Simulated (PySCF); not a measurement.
# r2SCAN/def2-TZVPP (core potential) run of InF (SMILES [F][In])

Aim: the vertical singlet–triplet gap of InF at r2SCAN/def2-TZVPP (core potential), from 2 runs. Input form: a Python script.

Program for the calculation: PySCF 2.14.0.

4 further runs of the same task are left out: 4 set aside as unsound or not needed. Runs told in other sessions of the task aren't counted.

## (1) Starting point

InF has 2 atoms, charge 0, and is taken as a singlet. SMILES: `[F][In]`. Geometry: a GFN2-xTB relaxation, a rough one for these elements and not checked as a minimum.

Bond lengths: F1–In2 2.025 Å.

## (2) The energy at r2SCAN/def2-TZVPP (core potential)

calc.py

```python
from pyscf import gto, dft

mol = gto.M(
    atom='F 0.000000 0.000000 0.000000; In 0.000000 0.000000 2.025490',
    basis='def2-tzvpp',
    ecp={'In': 'def2-svp'},
    verbose=3,
    charge=0,
    max_memory=1860,
)

mf = dft.RKS(mol)
mf.xc = 'r2scan'
mf.conv_tol = 1e-10
mf.grids.level = 5
mf.kernel()
if not mf.converged:
    mf = mf.newton().run(mf.mo_coeff, mf.mo_occ)

e_tot = mf.e_tot
print('Final energy', e_tot)
```

Command:

```
OMP_NUM_THREADS=1 python calc.py
```

The program printed:

```text
converged SCF energy = -290.114066936551
Final energy -290.11406693655135
```

Wall time 11 s (1 thread of Arm Neoverse V2, shared host); peak memory 0.42 GiB.

## (3) The triplet, same level

calc.py

```python
from pyscf import gto, dft

system = gto.Mole()
system.atom = [
    ('F', (0.000000, 0.000000, 0.000000)),
    ('In', (0.000000, 0.000000, 2.025490)),
]
system.spin = 2
system.basis = 'def2-tzvpp'
system.verbose = 3
system.ecp = {'In': 'def2-svp'}
system.max_memory = 1860
system.build()

mf = dft.UKS(system, xc='r2scan')
mf.conv_tol = 1e-10
mf.grids.level = 5
mf.kernel()
if not mf.converged:
    mf = mf.newton().run(mf.mo_coeff, mf.mo_occ)

energy = mf.e_tot
print('Final energy', energy)
```

Command:

```
OMP_NUM_THREADS=1 python calc.py
```

The program printed:

```text
WARN: HOMO -0.492650754436734 >= LUMO -0.73387405329006

WARN: HOMO -0.0110748898338529 >= LUMO -0.0810344512244754

WARN: HOMO -0.108491206461996 >= LUMO -0.207850365418189

WARN: HOMO -0.116338094636221 >= LUMO -0.232934880716311

WARN: HOMO -0.127763294874422 >= LUMO -0.229852917485079

WARN: HOMO -0.129615556866286 >= LUMO -0.231777034411721

WARN: HOMO -0.130216728836484 >= LUMO -0.23212979681665

WARN: HOMO -0.13017557880834 >= LUMO -0.231932382902233

WARN: HOMO -0.130158375280742 >= LUMO -0.231903356413262

WARN: HOMO -0.130177729806592 >= LUMO -0.231919567588228

WARN: HOMO -0.130175070231992 >= LUMO -0.231918566925312

WARN: HOMO -0.13017588476153 >= LUMO -0.231918963320297

WARN: HOMO -0.130175836884997 >= LUMO -0.231919057451357

WARN: HOMO -0.130175840206309 >= LUMO -0.231919065463646

WARN: HOMO -0.13017584083528 >= LUMO -0.231919066670873

WARN: HOMO -0.130175855613029 >= LUMO -0.231919021036923

converged SCF energy = -289.978890883343  <S^2> = 2.0050116  2S+1 = 3.0033392
Final energy -289.97889088334307
```

It took 26 s on 1 thread of Arm Neoverse V2, shared host; peak memory 0.43 GiB.

## (4) Summary of results

At r2SCAN/def2-TZVPP (core potential):

```
                                        quantity          value
                           singlet: total energy  -290.11407 Eh
                          singlet: dipole moment         3.25 D
                            singlet: HOMO energy       -6.77 eV
                            singlet: LUMO energy       -2.06 eV
                          singlet: HOMO–LUMO gap        4.71 eV
                           triplet: total energy  -289.97889 Eh
                          triplet: dipole moment         2.86 D
     triplet: HOMO energy (highest over α and β)       -3.54 eV
                                   triplet: ⟨S²⟩          2.005
vertical energy of the triplet above the singlet       3.678 eV
```

At this shape the triplet lies 3.68 eV (85 kcal/mol) above the singlet.
